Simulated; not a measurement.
# SiO2: the cost of one run

Method: DFT PBE+D3(BJ), scalar-relativistic, plane waves, PAW.

## (1) Starting point

Symmetry: Cmcm, No. 63, orthorhombic system. The conventional cell has a = 2.884 Å, b = 11.541 Å, c = 3.561 Å, α = 90.00°, β = 90.00°, γ = 90.00°. Around Si (site symmetry m2m) lie 5 O at 1.65 to 1.82 Å. Around O (site symmetry m2m) lie 3 Si at 1.74 to 1.82 Å. Around O (site symmetry m2m) lie 2 Si at 1.65 Å.

Coordinates:

```
CELL_PARAMETERS angstrom
1.44196 -5.77036 0.00000
1.44196 5.77036 0.00000
0.00000 0.00000 3.56068
ATOMIC_POSITIONS crystal
Si 0.90775 0.09225 0.75000
Si 0.09225 0.90775 0.25000
O 0.94180 0.05820 0.25000
O 0.33874 0.66126 0.75000
O 0.05820 0.94180 0.75000
O 0.66126 0.33874 0.25000
```

It is the end of an earlier relaxation with the same method, from a generated guess; it is a trial structure. At a tolerance of 0.02 Å it has space group Cmcm (No. 63); it has 9.88 Å³/atom, an uncorrected energy of -2.59 eV/atom over the elements.

## (2) Bands, states and charges

Input file input.yaml:

```yaml
crystal:
  lattice:
    - [1.4419609929, -5.7703592262, 0.0]
    - [1.4419609929, 5.7703592262, 0.0]
    - [0.0, 0.0, 3.5606838499]
  atoms:
    - { symbol: Si, position: [0.9077495088, 0.0922504912, 0.75] }
    - { symbol: Si, position: [0.0922504912, 0.9077495088, 0.25] }
    - { symbol: O, position: [0.9418019198, 0.0581980802, 0.25] }
    - { symbol: O, position: [0.3387443215, 0.6612556785, 0.75] }
    - { symbol: O, position: [0.0581980802, 0.9418019198, 0.75] }
    - { symbol: O, position: [0.6612556785, 0.3387443215, 0.25] }
basis:
  ecutwfc: 420
kpoints:
  mp_grid: { grid: [8, 8, 6] }
  band_path:
    path:
      - [[0.0, 0.0, 0.0], [-0.5, 0.5, 0.0], [-0.26561138, 0.73438862, 0.0]]
      - [[0.26561138, 0.26561138, 0.0], [0.0, 0.0, 0.0], [0.0, 0.0, 0.5], [0.26561138, 0.26561138, 0.5]]
      - [[-0.26561138, 0.73438862, 0.5], [-0.5, 0.5, 0.5], [-0.5, 0.5, 0.0]]
      - [[0.0, 0.0, 0.0], [0.0, 0.5, 0.0], [0.0, 0.5, 0.5], [0.0, 0.0, 0.5], [-0.5, 0.5, 0.5]]
    npoints: 14
hamiltonian:
  xc: pbe
  dispersion: d3bj
scf:
  occupations: { method: gaussian, width: 0.02 }
  n_extra_bands: 15
output:
  forces: true
  stress: true
  eigenvalues: true
  populations: true
  dos: { projected: true, de: 0.02, nscf_kmesh: { grid: [12, 12, 9] } }
  bader: true
```

Run with:

```bash
$ dft run input.yaml --threads 1 --pin off --max-ram 2560MiB --backend cpu --events-out ev --progress --plain --runs-dir out
```

Q: Estimate wall time and peak memory on 1 thread of Intel Xeon Platinum 8259CL at 2.50GHz (Skylake/Cascade Lake), shared host.

About 98 s, with a peak of 0.52 GiB.
